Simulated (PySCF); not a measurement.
# One shape, several levels: triplet TiOF2

Aim: a comparison of 6 runs (U-r2SCAN/cc-pVDZ, UB3LYP/cc-pVDZ, UBHLYP/cc-pVDZ, UPBE/cc-pVDZ, USVWN5/cc-pVDZ, UTPSS/cc-pVDZ) of triplet TiOF2. Input form: a Python script.

Program for the calculation: PySCF 2.14.0.

1 further run of the same task is left out (it didn't finish). Runs told in other sessions of the task aren't counted.

### Step 1. The molecule

TiOF2: 4 atoms, total charge 0, spin state triplet. As SMILES of the parent species, `[O]=[Ti]([F])[F]`. Geometry: a GFN2-xTB relaxation, a rough one for these elements and not checked as a minimum. That shape belongs to the parent species and isn't relaxed for this state.

Bond lengths: O1–Ti2 1.596 Å, Ti2–F3 1.722 Å, Ti2–F4 1.721 Å. Angles: O1–Ti2–F3 111.7°, O1–Ti2–F4 111.8°, F3–Ti2–F4 113.6°.

### Step 2. The energy at U-r2SCAN/cc-pVDZ (run 1)

The input, calc.py:

```python
from pyscf import gto, dft

molecule = gto.M(
    atom='''
O      0.238219     0.958923     2.768921
Ti    -0.573589    -0.313902     0.156885
F      1.574917    -2.559653    -0.808878
F     -1.239547     1.914652    -2.116928
''',
    max_memory=1860,
    verbose=4,
    spin=2,
    unit='bohr',
    basis='cc-pvdz',
)

myscf = dft.UKS(molecule, xc='r2scan')
myscf.conv_tol = 1e-10
myscf.grids.level = 5
myscf.kernel()
if not myscf.converged:
    myscf = myscf.newton().run(myscf.mo_coeff, myscf.mo_occ)

e_tot = myscf.e_tot
print(f'total energy: {e_tot:.8f} hartree')
```

Command:

```bash
$ OMP_NUM_THREADS=1 python calc.py
```

Standard output:

```text
PySCF version 2.14.0

[... 56 lines left out ...]
[... the frontier-level lines of each cycle are left out ...]
[... 27 lines left out ...]
[... 23 lines left out ...]
[... 23 lines left out ...]
[... 23 lines left out ...]
[... 1 line left out ...]
cycle= 18 E= -1124.32554266551  delta_E= -5.8e-10  |g|= 3.47e-06  |ddm|= 0.000217


cycle= 19 E= -1124.32554266559  delta_E= -7.87e-11  |g|= 4.64e-06  |ddm|= 4.99e-05


Extra cycle  E= -1124.32554266557  delta_E= 1.25e-11  |g|= 1.11e-05  |ddm|= 1.95e-05
converged SCF energy = -1124.32554266557  <S^2> = 2.0038893  2S+1 = 3.0025917
total energy: -1124.32554267 hartree
```

Run time: 81 s. Hardware: 1 thread of Arm Neoverse V1, shared host; peak memory 0.49 GiB.

### Step 3. The energy at UB3LYP/cc-pVDZ (run 2)

The input, job.py:

```python
from pyscf import gto, dft

mol = gto.M(
    atom='''
O      0.238219     0.958923     2.768921
Ti    -0.573589    -0.313902     0.156885
F      1.574917    -2.559653    -0.808878
F     -1.239547     1.914652    -2.116928
''',
    unit='bohr',
    basis='cc-pvdz',
    verbose=3,
    max_memory=1860,
    spin=2,
)

mf = dft.UKS(mol, xc='b3lyp')
mf.conv_tol = 1e-10
mf.grids.level = 5
mf.kernel()
if not mf.converged:
    mf = mf.newton().run(mf.mo_coeff, mf.mo_occ)

etot = mf.e_tot
print('Final energy', etot)
```

Command:

```bash
$ OMP_NUM_THREADS=1 python job.py
```

Standard output:

```text
WARN: HOMO -0.162702995977715 >= LUMO -0.486969093025391

WARN: HOMO -0.193216523352787 >= LUMO -0.228123247073818

WARN: HOMO -0.233374057706506 >= LUMO -0.316378521802018

WARN: HOMO -0.225891502392539 >= LUMO -0.283944043195103

WARN: HOMO -0.216511658809414 >= LUMO -0.280205832275302

WARN: HOMO -0.217138401107918 >= LUMO -0.276313629036496

WARN: HOMO -0.217420231145763 >= LUMO -0.27611762085945

WARN: HOMO -0.217473043347631 >= LUMO -0.275920504732951

WARN: HOMO -0.217416553102835 >= LUMO -0.275805691779631

[... 2 lines left out ...]
WARN: HOMO -0.217102157093273 >= LUMO -0.274706747500533
[... 11 lines left out ...]
WARN: HOMO -0.216781586422978 >= LUMO -0.275723187756026
[... 11 lines left out ...]
WARN: HOMO -0.216773799021953 >= LUMO -0.275908435315239
[... 11 lines left out ...]
WARN: HOMO -0.21677140861167 >= LUMO -0.275935682301374
[... 11 lines left out ...]
WARN: HOMO -0.216776867867623 >= LUMO -0.275928443149335
[... 1 line left out ...]
WARN: HOMO -0.216776460575722 >= LUMO -0.275928256871141

WARN: HOMO -0.216777436844779 >= LUMO -0.275928605354097

WARN: HOMO -0.216776984538368 >= LUMO -0.275928801841844

WARN: HOMO -0.21677712092411 >= LUMO -0.27592861505279

WARN: HOMO -0.216776323049019 >= LUMO -0.275928380778356

WARN: HOMO -0.216776363880053 >= LUMO -0.275928912036697

WARN: HOMO -0.216776357882505 >= LUMO -0.275928876072244

WARN: HOMO -0.216776275210308 >= LUMO -0.275928621436669

WARN: HOMO -0.216776264567062 >= LUMO -0.275928847031377

WARN: HOMO -0.216776589129689 >= LUMO -0.275928748975646

WARN: HOMO -0.216776400232953 >= LUMO -0.275928624735658

converged SCF energy = -1124.46863775244  <S^2> = 2.0034386  2S+1 = 3.0022915
Final energy -1124.4686377524392
```

It took 89 s on 1 thread of Arm Neoverse V1, shared host; peak memory 0.44 GiB.

Runs 3 to 5 aren't shown in full; the table further down has their settings and results.

### Step 4. The energy at UTPSS/cc-pVDZ (run 6)

The input, calc.py:

```python
from pyscf import gto, dft

mol = gto.M(
    atom='O 0.126060 0.507440 1.465250; Ti -0.303530 -0.166110 0.083020; F 0.833410 -1.354510 -0.428040; F -0.655940 1.013190 -1.120230',
    max_memory=1860,
    verbose=4,
    spin=2,
    basis='cc-pvdz',
)

myscf = dft.UKS(mol, xc='tpss')
myscf.grids.level = 5
myscf.conv_tol = 1e-10
myscf.kernel()
if not myscf.converged:
    myscf = myscf.newton().run(myscf.mo_coeff, myscf.mo_occ)

e_tot = myscf.e_tot
print('Final energy', e_tot)
```

Command:

```bash
$ OMP_NUM_THREADS=1 python calc.py
```

Standard output:

```text
PySCF version 2.14.0

[... 60 lines left out ...]
[... the frontier-level lines of each cycle are left out ...]
[... 17 lines left out ...]
[... 17 lines left out ...]
[... 17 lines left out ...]
[... 17 lines left out ...]
[... 1 line left out ...]
cycle= 14 E= -1124.52985373619  delta_E= -1.58e-10  |g|= 9.94e-06  |ddm|= 0.000138


cycle= 15 E= -1124.52985373628  delta_E= -9.62e-11  |g|= 6.01e-06  |ddm|= 6.04e-05


Extra cycle  E= -1124.52985373621  delta_E= 7.46e-11  |g|= 1.71e-05  |ddm|= 3.14e-05
converged SCF energy = -1124.52985373621  <S^2> = 2.0029455  2S+1 = 3.001963
Final energy -1124.5298537362091
```

Wall time 68 s (1 thread of Arm Neoverse V1, shared host); peak memory 0.49 GiB.

### Step 5. Overview of the runs

```csv
run,level,energy (Eh),dipole moment (D),HOMO energy (eV),⟨S²⟩,wall time
1,U-r2SCAN/cc-pVDZ,-1124.325543,1.29,-4.72,2.004,81 s
2,UB3LYP/cc-pVDZ,-1124.468638,1.66,-5.90,2.003,89 s
3,UBHLYP/cc-pVDZ,-1124.310732,2.44,-8.17,2.005,89 s
4,UPBE/cc-pVDZ,-1123.987160,0.89,-4.28,2.002,32 s
5,USVWN5/cc-pVDZ,-1120.646968,0.82,-4.32,2.002,23 s
6,UTPSS/cc-pVDZ,-1124.529854,1.12,-4.40,2.003,68 s
```

### Step 6. Results

```
                                 quantity           value
                      run 6: total energy  -1124.52985 Eh
                     run 6: dipole moment          1.12 D
run 6: HOMO energy (highest over α and β)        -4.40 eV
                              run 6: ⟨S²⟩           2.003
```

**Reading.** The dipole moment (its size) runs from 0.82 D (USVWN5/cc-pVDZ) to 2.44 D (UBHLYP/cc-pVDZ). Totals of different functionals can't be ranked against each other. All runs together took 6.4 min, the longest 89 s.
